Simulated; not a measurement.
# TiB: what a guessed cell relaxes into, part 2 of 3

Where does this trial cell of TiB go when cell and atoms are let free?

DFT PBE, scalar-relativistic, plane waves, PAW.

### 3 Coarse relaxation

The input, input.yaml:

```yaml
crystal:
  lattice:
    - [2.52420764, 0.0, 0.0]
    - [-1.26210382, 2.18602794, 0.0]
    - [0.0, 0.0, 4.0181309]
  atoms:
    - { symbol: Ti, position: [0.0, 0.0, 0.5] }
    - { symbol: B, position: [0.0, 0.0, 0.0] }
basis:
  ecutwfc: 420
kpoints:
  mp_grid: { grid: [6, 6, 4] }
hamiltonian:
  xc: pbe
scf:
  occupations: { method: gaussian, width: 0.1 }
  lower_state_search: "off"
output:
  forces: true
  stress: true
  eigenvalues: true
relax:
  adjacent_minimum: "off"
  f_tol: 0.04
  max_steps: 70
  cell: { stress_tol: 0.4 }
```

Started as:

```console
dft run input.yaml --threads 1 --pin off --max-ram 2560MiB --backend cpu --events-out ev --progress --plain --runs-dir out
```

Output:

```text
Warning: RAYON_NUM_THREADS=1 ignored (pool sized by the plan → 1); use --threads N
Engine: dft, x86_64-unknown-linux-gnu
Pseudopotentials: kind: paw
Pseudopotential: Ti, paw, valence charge 12, recommended cutoff 420 eV (normal), Ti.paw
Pseudopotential: B, paw, valence charge 3, recommended cutoff 420 eV (normal), B.paw
Functional definition: PBE
  parameter kappa = 0.804
  parameter beta = 0.06672455060314922
  exchange = pbe_x(kappa = kappa, mu = beta*pi^2/3)
  correlation = pbe_c(beta = beta)
Crystal: 2 atoms, lattice volume = 22.172 Å³
Basis set: ecut = 420 eV, 439 PW (Γ), exchange–correlation on 36×36×54 points (8 copies of the dense FFT grid, shifted against one another)
Bands: 12, of which v1, the nominal top of the filled ones, is band 8 counted from 1 (7 counted from 0)
Symmetry: 24 space group operations
Space group: P6/mmm (ITA 191), of the structure as read, at distance tolerance 2.8e-5 Å
k-points: 21 of 144
Non-local potential: Ti, projectors of the file, l = 0: 3, l = 1: 2, l = 2: 3, l = 3: 1
Non-local potential: B, projectors of the file, l = 0: 2, l = 1: 2, l = 2: 1
PAW form: soft (Blöchl's): semilocal exchange-correlation on the pseudo side does not see the compensation charge
PAW one-centre angular grid: Ti, 590 points (default); XC on 64 Gauss nodes
PAW one-centre angular grid: B, 110 points (default); XC on 64 Gauss nodes
Initial density: superposition of atomic densities (neutral atoms: chi_scale 0, normalization atom), corrected by the library's trained network
Initial wavefunctions: pseudopotential atomic-orbital guess
Functional: x = pbe(κ = 0.804, μ = 0.2195149727645171), c = pbe(β = 0.06672455060314922)
SCF iter   1: F=—  HF=-2652.175961 eV  |F-HF|=—  |Δ(HF+E_count)|=         —  Δρ=2.33e-2  dr2=3.14e-1  ethr=1.77e-3  ⟨swp⟩=4.3  Hψ=1301  notcnv=0
preconditioner: auto → none  [insulator: Δε(μ)=0.379 eV  Ē_g=6.206 eV  σ=0.100 eV  W_gap=0.84  n_scr=2 (ndim 8)  ℏωp=20.9 eV  f_vac=0.000  D(μ)=1.22/eV (n_scr^D=10)  ε∞_Penn≈12.3]
SCF iter   2: F=—  HF=-2652.112825 eV  |F-HF|=—  |Δ(HF+E_count)|=   6.31e-2  Δρ=6.49e-3  dr2=1.11e-2  ethr=1.77e-3  ⟨swp⟩=1.4  Hψ=428  notcnv=0  defer=5
SCF iter   3: F=—  HF=-2652.111727 eV  |F-HF|=—  |Δ(HF+E_count)|=   1.10e-3  Δρ=2.67e-3  dr2=2.23e-3  ethr=7.40e-5  ⟨swp⟩=2.0  Hψ=304  notcnv=0  defer=6
SCF iter   4: F=—  HF=-2652.111745 eV  |F-HF|=—  |Δ(HF+E_count)|=   1.74e-5  Δρ=2.31e-3  dr2=2.11e-3  ethr=1.49e-5  ⟨swp⟩=2.4  Hψ=355  notcnv=0  defer=6
SCF iter   5: F=—  HF=-2652.111573 eV  |F-HF|=—  |Δ(HF+E_count)|=   1.71e-4  Δρ=1.48e-3  dr2=9.22e-4  ethr=1.40e-5  ⟨swp⟩=1.0  Hψ=245  notcnv=0  defer=6
SCF iter   6: F=—  HF=-2652.111467 eV  |F-HF|=—  |Δ(HF+E_count)|=   1.07e-4  Δρ=5.83e-4  dr2=1.51e-4  ethr=6.15e-6  ⟨swp⟩=1.0  Hψ=245  notcnv=0  defer=6
SCF iter   7: F=—  HF=-2652.111444 eV  |F-HF|=—  |Δ(HF+E_count)|=   2.33e-5  Δρ=3.60e-5  dr2=4.94e-7  ethr=1.01e-6  ⟨swp⟩=1.0  Hψ=245  notcnv=0  defer=6
SCF iter   8: F=—  HF=-2652.111427 eV  |F-HF|=—  |Δ(HF+E_count)|=   1.71e-5  Δρ=2.69e-5  dr2=3.51e-7  ethr=6.67e-10  ⟨swp⟩=6.0  Hψ=1002  notcnv=0
SCF iter   9: F=-2652.111427 eV  HF=-2652.111427 eV  |F-HF|=4.73e-10  |Δ(HF+E_count)|=   4.35e-8  Δρ=1.13e-6  dr2=5.83e-10  ethr=6.67e-10  ⟨swp⟩=2.9  Hψ=779  notcnv=0
SCF 1 converged in 9 iterations: F = -2652.111427 eV  dr2 = 5.83e-10
relax step   1: F+E_penalty+E_count = -2652.11142652 eV  Δ(F+E_penalty+E_count) = +0.000e0 eV  max|allowed force component| = 8.217e-33 eV/Å  Δτ_max = 0.0000 Å  P = +36.175 GPa  Ω = 22.172 Å³  (9 SCF iters, dr2 threshold 1.00e-7 eV, accepted)
Crystal: 2 atoms, lattice volume = 24.074 Å³
Basis set: ecut = 420 eV, 465 PW (Γ), exchange–correlation on 36×36×54 points (8 copies of the dense FFT grid, shifted against one another)
Initial density: handed on by an earlier stage of this run
Initial wavefunctions: those handed on with the density
iter 1 solved again at ethr=5.71e-4 eV; its pass at ethr=3.10e-3 eV (dr2=8.57e-2 eV) is discarded
SCF iter   1: F=—  HF=-2652.570977 eV  |F-HF|=—  |Δ(HF+E_count)|=         —  Δρ=1.27e-2  dr2=8.50e-2  ethr=5.71e-4  ⟨swp⟩=1.0  Hψ=1732  notcnv=0
preconditioner: auto → none  [metal: Δε(μ)=0.086 eV  Ē_g=5.925 eV  σ=0.100 eV  W_gap=0.42  n_scr=2 (ndim 8)  ℏωp=20.0 eV  f_vac=0.000  D(μ)=3.23/eV (n_scr^D=42)]
SCF iter   2: F=—  HF=-2652.564067 eV  |F-HF|=—  |Δ(HF+E_count)|=   6.91e-3  Δρ=5.62e-3  dr2=8.89e-3  ethr=5.67e-4  ⟨swp⟩=1.0  Hψ=253  notcnv=0
SCF iter   3: F=—  HF=-2652.562757 eV  |F-HF|=—  |Δ(HF+E_count)|=   1.31e-3  Δρ=2.49e-3  dr2=3.92e-3  ethr=5.93e-5  ⟨swp⟩=2.4  Hψ=403  notcnv=0
SCF iter   4: F=—  HF=-2652.562444 eV  |F-HF|=—  |Δ(HF+E_count)|=   3.13e-4  Δρ=4.82e-4  dr2=7.40e-5  ethr=2.62e-5  ⟨swp⟩=1.0  Hψ=252  notcnv=0
SCF iter   5: F=—  HF=-2652.562397 eV  |F-HF|=—  |Δ(HF+E_count)|=   4.71e-5  Δρ=5.18e-5  dr2=4.44e-7  ethr=4.93e-7  ⟨swp⟩=1.4  Hψ=262  notcnv=0
SCF iter   6: F=-2652.562397 eV  HF=-2652.562397 eV  |F-HF|=7.82e-9  |Δ(HF+E_count)|=   2.55e-8  Δρ=9.08e-6  dr2=6.27e-9  ethr=1.33e-9  ⟨swp⟩=5.1  Hψ=1086  notcnv=0
SCF 2 converged in 6 iterations: F = -2652.562397 eV  dr2 = 6.27e-9
relax step   2: F+E_penalty+E_count = -2652.56239696 eV  Δ(F+E_penalty+E_count) = -4.510e-1 eV  max|allowed force component| = 2.465e-32 eV/Å  Δτ_max = 0.0000 Å  P = +18.934 GPa  Ω = 24.074 Å³  energy of the carried Pulay correction = -1.199e-3 eV  (6 SCF iters, dr2 threshold 2.00e-7 eV, accepted)
Crystal: 2 atoms, lattice volume = 26.615 Å³
Basis set: ecut = 420 eV, 549 PW (Γ), exchange–correlation on 36×36×54 points (8 copies of the dense FFT grid, shifted against one another)
iter 1 solved again at ethr=2.04e-3 eV; its pass at ethr=3.10e-3 eV (dr2=3.06e-1 eV) is discarded
SCF iter   1: F=—  HF=-2652.799696 eV  |F-HF|=—  |Δ(HF+E_count)|=         —  Δρ=2.01e-2  dr2=3.04e-1  ethr=2.04e-3  ⟨swp⟩=1.0  Hψ=1753  notcnv=0
preconditioner: auto → none  [metal: Δε(μ)=0.055 eV  Ē_g=5.522 eV  σ=0.100 eV  W_gap=0.28  n_scr=2 (ndim 8)  ℏωp=19.0 eV  f_vac=0.000  D(μ)=2.14/eV (n_scr^D=22)]
SCF iter   2: F=—  HF=-2652.774128 eV  |F-HF|=—  |Δ(HF+E_count)|=   2.56e-2  Δρ=6.88e-3  dr2=9.84e-3  ethr=2.03e-3  ⟨swp⟩=1.3  Hψ=259  notcnv=0
SCF iter   3: F=—  HF=-2652.771392 eV  |F-HF|=—  |Δ(HF+E_count)|=   2.74e-3  Δρ=3.54e-3  dr2=7.47e-3  ethr=6.56e-5  ⟨swp⟩=2.5  Hψ=468  notcnv=0
SCF iter   4: F=—  HF=-2652.770759 eV  |F-HF|=—  |Δ(HF+E_count)|=   6.34e-4  Δρ=3.70e-4  dr2=2.93e-5  ethr=4.98e-5  ⟨swp⟩=1.2  Hψ=260  notcnv=0
SCF iter   5: F=—  HF=-2652.770750 eV  |F-HF|=—  |Δ(HF+E_count)|=   8.22e-6  Δρ=2.20e-4  dr2=3.40e-5  ethr=1.95e-7  ⟨swp⟩=2.0  Hψ=331  notcnv=0
SCF iter   6: F=—  HF=-2652.770748 eV  |F-HF|=—  |Δ(HF+E_count)|=   2.75e-6  Δρ=4.13e-5  dr2=1.60e-6  ethr=1.95e-7  ⟨swp⟩=1.0  Hψ=249  notcnv=0
SCF iter   7: F=-2652.770747 eV  HF=-2652.770747 eV  |F-HF|=2.15e-8  |Δ(HF+E_count)|=   1.52e-7  Δρ=5.20e-6  dr2=2.44e-8  ethr=1.33e-9  ⟨swp⟩=4.9  Hψ=903  notcnv=0
SCF 3 converged in 7 iterations: F = -2652.770747 eV  dr2 = 2.44e-8
relax step   3: F+E_penalty+E_count = -2652.77074743 eV  Δ(F+E_penalty+E_count) = -2.084e-1 eV  max|allowed force component| = 4.327e-32 eV/Å  Δτ_max = 0.0000 Å  P = +4.160 GPa  Ω = 26.615 Å³  energy of the carried Pulay correction = -2.629e-3 eV  (7 SCF iters, dr2 threshold 2.00e-7 eV, accepted)
Crystal: 2 atoms, lattice volume = 27.361 Å³
iter 1 solved again at ethr=7.03e-5 eV; its pass at ethr=3.10e-3 eV (dr2=1.05e-2 eV) is discarded
SCF iter   1: F=—  HF=-2652.786874 eV  |F-HF|=—  |Δ(HF+E_count)|=         —  Δρ=3.74e-3  dr2=1.00e-2  ethr=7.03e-5  ⟨swp⟩=1.0  Hψ=1667  notcnv=0
preconditioner: auto → none  [metal: Δε(μ)=0.046 eV  Ē_g=5.325 eV  σ=0.100 eV  W_gap=0.25  n_scr=2 (ndim 8)  ℏωp=18.8 eV  f_vac=0.000  D(μ)=3.49/eV (n_scr^D=42)]
SCF iter   2: F=—  HF=-2652.786080 eV  |F-HF|=—  |Δ(HF+E_count)|=   7.93e-4  Δρ=1.67e-3  dr2=8.32e-4  ethr=6.69e-5  ⟨swp⟩=1.0  Hψ=252  notcnv=0
SCF iter   3: F=—  HF=-2652.785932 eV  |F-HF|=—  |Δ(HF+E_count)|=   1.48e-4  Δρ=8.43e-4  dr2=5.34e-4  ethr=5.55e-6  ⟨swp⟩=2.3  Hψ=354  notcnv=0
SCF iter   4: F=—  HF=-2652.785890 eV  |F-HF|=—  |Δ(HF+E_count)|=   4.20e-5  Δρ=1.62e-4  dr2=1.00e-5  ethr=3.56e-6  ⟨swp⟩=1.0  Hψ=252  notcnv=0
SCF iter   5: F=—  HF=-2652.785877 eV  |F-HF|=—  |Δ(HF+E_count)|=   1.33e-5  Δρ=1.21e-5  dr2=2.74e-8  ethr=6.68e-8  ⟨swp⟩=1.7  Hψ=283  notcnv=0
SCF iter   6: F=-2652.785877 eV  HF=-2652.785877 eV  |F-HF|=3.77e-11  |Δ(HF+E_count)|=   1.09e-8  Δρ=2.69e-6  dr2=8.61e-10  ethr=1.83e-10  ⟨swp⟩=2.0  Hψ=857  notcnv=0
SCF 4 converged in 6 iterations: F = -2652.785877 eV  dr2 = 8.61e-10
relax step   4: F+E_penalty+E_count = -2652.78587666 eV  Δ(F+E_penalty+E_count) = -1.513e-2 eV  max|allowed force component| = 1.643e-32 eV/Å  Δτ_max = 0.0000 Å  P = +0.593 GPa  Ω = 27.361 Å³  energy of the carried Pulay correction = -3.030e-3 eV  (6 SCF iters, dr2 threshold 2.00e-7 eV, accepted)
Crystal: 2 atoms, lattice volume = 27.472 Å³
iter 1 solved again at ethr=3.96e-7 eV; its pass at ethr=3.10e-3 eV (dr2=5.94e-5 eV) is discarded
SCF iter   1: F=—  HF=-2652.786278 eV  |F-HF|=—  |Δ(HF+E_count)|=         —  Δρ=5.48e-4  dr2=7.51e-5  ethr=3.96e-7  ⟨swp⟩=2.0  Hψ=1644  notcnv=0
preconditioner: auto → none  [metal: Δε(μ)=0.038 eV  Ē_g=5.332 eV  σ=0.100 eV  W_gap=0.20  n_scr=2 (ndim 8)  ℏωp=18.7 eV  f_vac=0.000  D(μ)=3.44/eV (n_scr^D=42)]
SCF iter   2: F=—  HF=-2652.786256 eV  |F-HF|=—  |Δ(HF+E_count)|=   2.14e-5  Δρ=2.00e-4  dr2=1.58e-5  ethr=3.96e-7  ⟨swp⟩=1.9  Hψ=312  notcnv=0
SCF iter   3: F=—  HF=-2652.786255 eV  |F-HF|=—  |Δ(HF+E_count)|=   1.24e-6  Δρ=8.49e-5  dr2=1.20e-6  ethr=1.05e-7  ⟨swp⟩=1.0  Hψ=252  notcnv=0
iter 4 did not close the SCF: its close was put off for the readings that it lacked (scf_convergence_deferred on its scf_iter line)
SCF iter   4: F=-2652.786255 eV  HF=-2652.786255 eV  |F-HF|=7.63e-8  |Δ(HF+E_count)|=   9.97e-8  Δρ=1.59e-5  dr2=1.05e-7  ethr=8.02e-9  ⟨swp⟩=2.1  Hψ=333  notcnv=0
iter 5 did not close the SCF: its close was put off for the readings that it lacked (scf_convergence_deferred on its scf_iter line)
SCF iter   5: F=-2652.786255 eV  HF=-2652.786255 eV  |F-HF|=3.68e-9  |Δ(HF+E_count)|=   1.59e-9  Δρ=3.08e-6  dr2=4.72e-9  ethr=7.01e-10  ⟨swp⟩=1.0  Hψ=252  notcnv=0
SCF iter   6: F=-2652.786255 eV  HF=-2652.786255 eV  |F-HF|=7.96e-11  |Δ(HF+E_count)|=  1.22e-10  Δρ=5.01e-7  dr2=1.07e-10  ethr=3.15e-11  ⟨swp⟩=2.0  Hψ=713  notcnv=0
SCF 5 converged in 6 iterations: F = -2652.786255 eV  dr2 = 1.07e-10
relax step   5: F+E_penalty+E_count = -2652.78625514 eV  Δ(F+E_penalty+E_count) = -3.785e-4 eV  max|allowed force component| = 1.643e-32 eV/Å  Δτ_max = 0.0000 Å  P = +0.018 GPa  Ω = 27.472 Å³  energy of the carried Pulay correction = -3.092e-3 eV  (6 SCF iters, dr2 threshold 2.00e-7 eV, accepted)
Basis set: ecut = 420 eV, 549 PW (Γ), exchange–correlation on 36×36×64 points (8 copies of the dense FFT grid, shifted against one another)
Initial wavefunctions: pseudopotential atomic-orbital guess (no wavefunctions were taken with the density)
iter 1 solved again at ethr=1.12e-7 eV; its pass at ethr=3.10e-3 eV (dr2=1.67e-5 eV) is discarded
SCF iter   1: F=—  HF=-2652.794989 eV  |F-HF|=—  |Δ(HF+E_count)|=         —  Δρ=6.85e-4  dr2=2.75e-5  ethr=1.12e-7  ⟨swp⟩=2.1  Hψ=1800  notcnv=0
preconditioner: auto → none  [metal: Δε(μ)=0.017 eV  Ē_g=5.294 eV  σ=0.100 eV  W_gap=0.09  n_scr=2 (ndim 8)  ℏωp=18.7 eV  f_vac=0.000  D(μ)=3.46/eV (n_scr^D=42)]
SCF iter   2: F=—  HF=-2652.795132 eV  |F-HF|=—  |Δ(HF+E_count)|=   1.43e-4  Δρ=3.48e-4  dr2=3.67e-6  ethr=1.12e-7  ⟨swp⟩=3.0  Hψ=409  notcnv=0
SCF iter   3: F=—  HF=-2652.795176 eV  |F-HF|=—  |Δ(HF+E_count)|=   4.38e-5  Δρ=1.07e-4  dr2=2.09e-6  ethr=2.45e-8  ⟨swp⟩=2.0  Hψ=323  notcnv=0
SCF iter   4: F=—  HF=-2652.795178 eV  |F-HF|=—  |Δ(HF+E_count)|=   2.79e-6  Δρ=1.19e-5  dr2=2.94e-8  ethr=1.39e-8  ⟨swp⟩=1.0  Hψ=254  notcnv=0
SCF iter   5: F=—  HF=-2652.795181 eV  |F-HF|=—  |Δ(HF+E_count)|=   2.65e-6  Δρ=4.47e-6  dr2=8.01e-9  ethr=1.96e-10  ⟨swp⟩=1.5  Hψ=270  notcnv=0
SCF iter   6: F=-2652.795181 eV  HF=-2652.795181 eV  |F-HF|=3.91e-10  |Δ(HF+E_count)|=   1.56e-9  Δρ=8.29e-7  dr2=4.36e-10  ethr=8.53e-12  ⟨swp⟩=3.0  Hψ=786  notcnv=0
SCF 6 converged in 6 iterations: F = -2652.795181 eV  dr2 = 4.36e-10
relax step   6: F+E_penalty+E_count = -2652.79518102 eV  Δ(F+E_penalty+E_count) = -8.926e-3 eV  max|allowed force component| = 8.217e-33 eV/Å  Δτ_max = 0.0000 Å  P = +0.519 GPa  Ω = 27.472 Å³  stress off target by 8.49e-1 GPa  SCF on the basis re-selected at this cell (its energy is not comparable with the rows above)  (6 SCF iters)
basis re-selected at this cell: Δ(F+E_penalty+E_count) = -8.926e-3 eV, ΔP = +0.501 GPa vs the last step (what re-selecting the basis moved, of the pressure what is left beyond the Pulay correction that the steps carried, after the strain that the cell walked since its last selection, with what the two solves' SCF thresholds leave and, on support functions, any second-order correction that the steps lacked; it is no measure of the basis error at this ecutwfc). The dense FFT grid was sized anew with the basis: this SCF ran on 18×18×32 points, the steps before it on 18×18×27, so part of this shift can come from that change (see relax.cell in the input reference). This SCF's stress stands 8.49e-1 GPa from its target on what of the cell is left free (relax.cell.stress_tol is 4.00e-1 GPa) and its largest allowed force component is 8.22e-33 eV/Å (relax.f_tol is 4.00e-2 eV/Å): not within both, so this SCF does not close the relaxation
Crystal: 2 atoms, lattice volume = 27.612 Å³
iter 1 solved again at ethr=8.61e-6 eV; its pass at ethr=3.10e-3 eV (dr2=1.29e-3 eV) is discarded
SCF iter   1: F=—  HF=-2652.795454 eV  |F-HF|=—  |Δ(HF+E_count)|=         —  Δρ=1.24e-3  dr2=1.26e-3  ethr=8.61e-6  ⟨swp⟩=1.0  Hψ=1433  notcnv=0
preconditioner: auto → none  [metal: Δε(μ)=0.029 eV  Ē_g=5.276 eV  σ=0.100 eV  W_gap=0.16  n_scr=2 (ndim 8)  ℏωp=18.7 eV  f_vac=0.000  D(μ)=3.50/eV (n_scr^D=42)]
SCF iter   2: F=—  HF=-2652.795367 eV  |F-HF|=—  |Δ(HF+E_count)|=   8.70e-5  Δρ=4.47e-4  dr2=4.52e-5  ethr=8.41e-6  ⟨swp⟩=1.0  Hψ=252  notcnv=0
SCF iter   3: F=—  HF=-2652.795364 eV  |F-HF|=—  |Δ(HF+E_count)|=   3.06e-6  Δρ=2.51e-4  dr2=3.87e-5  ethr=3.01e-7  ⟨swp⟩=2.5  Hψ=366  notcnv=0
SCF iter   4: F=—  HF=-2652.795361 eV  |F-HF|=—  |Δ(HF+E_count)|=   3.57e-6  Δρ=3.40e-5  dr2=3.02e-7  ethr=2.58e-7  ⟨swp⟩=1.2  Hψ=260  notcnv=0
iter 5 did not close the SCF: its close was put off for the readings that it lacked (scf_convergence_deferred on its scf_iter line)
SCF iter   5: F=-2652.795361 eV  HF=-2652.795361 eV  |F-HF|=1.36e-9  |Δ(HF+E_count)|=   2.73e-8  Δρ=3.68e-6  dr2=2.95e-9  ethr=2.01e-9  ⟨swp⟩=2.1  Hψ=311  notcnv=0
SCF iter   6: F=-2652.795361 eV  HF=-2652.795361 eV  |F-HF|=4.82e-11  |Δ(HF+E_count)|=  1.25e-10  Δρ=7.26e-7  dr2=5.49e-11  ethr=1.96e-11  ⟨swp⟩=1.3  Hψ=688  notcnv=0
SCF 7 converged in 6 iterations: F = -2652.795361 eV  dr2 = 5.49e-11
relax step   7: F+E_penalty+E_count = -2652.79536078 eV  Δ(F+E_penalty+E_count) = -1.798e-4 eV  max|allowed force component| = 2.568e-34 eV/Å  Δτ_max = 0.0000 Å  P = +0.018 GPa  Ω = 27.612 Å³  energy of the carried Pulay correction = -5.919e-5 eV  (6 SCF iters, dr2 threshold 2.00e-7 eV, accepted)
iter 1 solved again at ethr=4.80e-9 eV; its pass at ethr=3.10e-3 eV (dr2=7.21e-7 eV) is discarded
SCF iter   1: F=—  HF=-2652.795406 eV  |F-HF|=—  |Δ(HF+E_count)|=         —  Δρ=7.16e-6  dr2=2.04e-9  ethr=4.80e-9  ⟨swp⟩=2.9  Hψ=1939  notcnv=0
preconditioner: auto → none  [metal: Δε(μ)=0.017 eV  Ē_g=5.272 eV  σ=0.100 eV  W_gap=0.10  n_scr=2 (ndim 8)  ℏωp=18.7 eV  f_vac=0.000  D(μ)=3.47/eV (n_scr^D=42)]
iter 2 did not close the SCF: its close was put off for the readings that it lacked (scf_convergence_deferred on its scf_iter line)
SCF iter   2: F=-2652.795413 eV  HF=-2652.795413 eV  |F-HF|=2.23e-9  |Δ(HF+E_count)|=   6.84e-6  Δρ=3.71e-6  dr2=7.97e-10  ethr=1.36e-11  ⟨swp⟩=2.0  Hψ=412  notcnv=0
iter 3 did not close the SCF: its close was put off for the readings that it lacked (scf_convergence_deferred on its scf_iter line)
SCF iter   3: F=-2652.795413 eV  HF=-2652.795413 eV  |F-HF|=9.55e-12  |Δ(HF+E_count)|=   2.73e-9  Δρ=3.89e-7  dr2=4.01e-11  ethr=5.31e-12  ⟨swp⟩=2.6  Hψ=384  notcnv=0
iter 4 did not close the SCF: its close was put off for the readings that it lacked (scf_convergence_deferred on its scf_iter line)
SCF iter   4: F=-2652.795413 eV  HF=-2652.795413 eV  |F-HF|=4.55e-13  |Δ(HF+E_count)|=  1.14e-11  Δρ=1.57e-7  dr2=4.49e-12  ethr=1.00e-12  ⟨swp⟩=1.0  Hψ=252  notcnv=0
iter 5 did not close the SCF: its close was put off for the readings that it lacked (scf_convergence_deferred on its scf_iter line)
SCF iter   5: F=-2652.795413 eV  HF=-2652.795413 eV  |F-HF|=4.55e-13  |Δ(HF+E_count)|=  1.82e-12  Δρ=6.46e-8  dr2=1.44e-12  ethr=1.00e-12  ⟨swp⟩=1.0  Hψ=252  notcnv=0
SCF iter   6: F=-2652.795413 eV  HF=-2652.795413 eV  |F-HF|=0.00e0  |Δ(HF+E_count)|=  9.09e-13  Δρ=2.88e-8  dr2=3.30e-13  ethr=1.00e-12  ⟨swp⟩=1.0  Hψ=588  notcnv=0
SCF 8 converged in 6 iterations: F = -2652.795413 eV  dr2 = 3.30e-13
relax step   8: F+E_penalty+E_count = -2652.79541318 eV  Δ(F+E_penalty+E_count) = -5.239e-5 eV  max|allowed force component| = 0.000e0 eV/Å  Δτ_max = 0.0000 Å  P = +0.015 GPa  Ω = 27.612 Å³  stress off target by 5.69e-2 GPa  SCF on the basis re-selected at this cell (its energy is not comparable with the rows above)  (6 SCF iters)
basis re-selected at this cell: Δ(F+E_penalty+E_count) = -5.239e-5 eV, ΔP = -0.003 GPa vs the last step (what re-selecting the basis moved, of the pressure what is left beyond the Pulay correction that the steps carried, after the strain that the cell walked since its last selection, with what the two solves' SCF thresholds leave and, on support functions, any second-order correction that the steps lacked; it is no measure of the basis error at this ecutwfc). This SCF's stress stands 5.69e-2 GPa from its target on what of the cell is left free (relax.cell.stress_tol is 4.00e-1 GPa) and its largest allowed force component is 0.00e0 eV/Å (relax.f_tol is 4.00e-2 eV/Å): within both
SCF converged after 6 iterations
Free energy (F): -2652.795413 eV
Harris-Foulkes:  -2652.795413 eV  (|F-HF|=0.00e0)
Internal energy: -2652.778063 eV  (E = F + TS)
E sigma→0 (E₀):  -2652.786738 eV
Entropy (-TS):   -0.017351 eV (-8.675 meV/atom)
Fermi energy:    10.326211 eV
--- Per-component energies (eV) ---
  E_band       = -171.140708
  E_kinetic    = 313.862241
  E_local      = -1112.791088  (includes V_loc(G=0)·N_el)
  E_nonlocal   = 23.697977
  E_hartree    = 468.106233
  E_xc         = -127.120243
  E_vxc        = -156.867754  (∫ρ·V_xc dr)
  E_paw        = -1127.068222  (= ΣΔE_a)
  E_vpaw       = -175.254664  (= ΣTr[D̂ρ^β])
  E_aug_tail   = 0.000123  (compensation charges beyond the density's cutoff)
  E_ewald      = -1091.465085
  E_smearing   = -0.017351  (= −TS)
  E_closure    = -0.000000  (closes the sum)
  Σ components = -2652.795413   (vs F -2652.795413, Δ=0.00e0)
--- Forces (eV/Å), atoms counted from 1 ---
  atom   1  Ti     0.00000000     0.00000000     0.00000000
  atom   2  B      0.00000000     0.00000000     0.00000000
  max |Σ_I F_I| component: 0.00e0 eV/Å
--- Stress (GPa, compression-positive) ---
       -0.006272      -0.000000       0.000000
        0.000000      -0.006272       0.000000
        0.000000       0.000000       0.056868
  P = ⅓ Tr σ = 0.0148 GPa (0.148 kbar)
--- Band table (eV; the first three rows and the last of 21) ---
  k-point 0: bands = ["-45.9150", "-22.1408", "-21.6119", "-21.6119", "0.8647", "7.6497", "8.2500", "11.7285", "11.7285", "13.9754", "13.9754", "15.1470"]
  k-point 1: bands = ["-45.9150", "-22.1426", "-21.6118", "-21.6118", "1.2364", "6.3570", "8.4008", "11.7325", "11.7325", "13.8149", "13.8149", "16.8972"]
  k-point 2: bands = ["-45.9151", "-22.1443", "-21.6117", "-21.6117", "1.7483", "5.2265", "8.4234", "11.7365", "11.7365", "13.6725", "13.6725", "18.4884"]
  k-point 20: bands = ["-45.6600", "-22.3986", "-22.3986", "-21.9255", "8.3519", "8.3519", "8.4188", "9.5446", "10.6420", "10.6420", "13.6434", "13.6434"]
--- Relaxed structure (6 steps of the walk, 6 accepted, 2 SCFs on fresh bases) ---
  F+E_penalty+E_count = -2652.79541318 eV   max|allowed force component| = 0.000e0 eV/Å   (the final SCF, on the basis selected at the relaxed cell)
  cell:  # Å, volume = 27.6123 Å³
    - [2.6612812411613915, -9.193119033914067e-35, 0.0]
    - [-1.3306406205806958, 2.304737161460746, 0.0]
    - [0.0, 0.0, 4.501846288180252]
  atoms:
    - { symbol: Ti, position: [-8.603691318917122e-38, -1.7207382637834245e-37, 0.5] }
    - { symbol: B, position: [8.603691318917122e-38, 1.7207382637834245e-37, 0.0] }
```

Run time: 31 s. Hardware: 1 thread of Intel Xeon at 2.50GHz (Skylake/Cascade Lake), shared host; peak memory 0.31 GiB.

The steps of the relaxation:

| step | energy from step 1 (eV/cell) | largest force component (eV/Å) | pressure (GPa) | volume (Å³) |
| --- | --- | --- | --- | --- |
| 1 | 0.0000 | 0.0000 | 36.18 | 22.17 |
| 2 | -0.4510 | 0.0000 | 18.93 | 24.07 |
| 3 | -0.6593 | 0.0000 | 4.16 | 26.62 |
| 4 | -0.6744 | 0.0000 | 0.59 | 27.36 |
| 5 | -0.6748 | 0.0000 | 0.02 | 27.47 |
| 6 | -0.6838 | 0.0000 | 0.52 | 27.47 |
| 7 | -0.6839 | 0.0000 | 0.02 | 27.61 |
| 8 | -0.6840 | 0.0000 | 0.01 | 27.61 |

Step 1 is the start. Steps 6, 8 each repeat the geometry before them on a plane-wave basis chosen anew, so the energy can jump there without any move.

|  | before | after | change |
| --- | --- | --- | --- |
| a (Å) | 2.524 | 2.661 | +5.4 % |
| b (Å) | 2.524 | 2.661 | +5.4 % |
| c (Å) | 4.018 | 4.502 | +12.0 % |
| volume (Å³/atom) | 11.09 | 13.81 | +24.5 % |
| shortest distance (Å) | 2.009 | 2.251 | +12.0 % |
| space group (0.01 Å) | P6/mmm | P6/mmm | same |

The run keeps the 24 symmetry operations of the start, so it could not have lowered the symmetry.

[end of part 2 of 3]
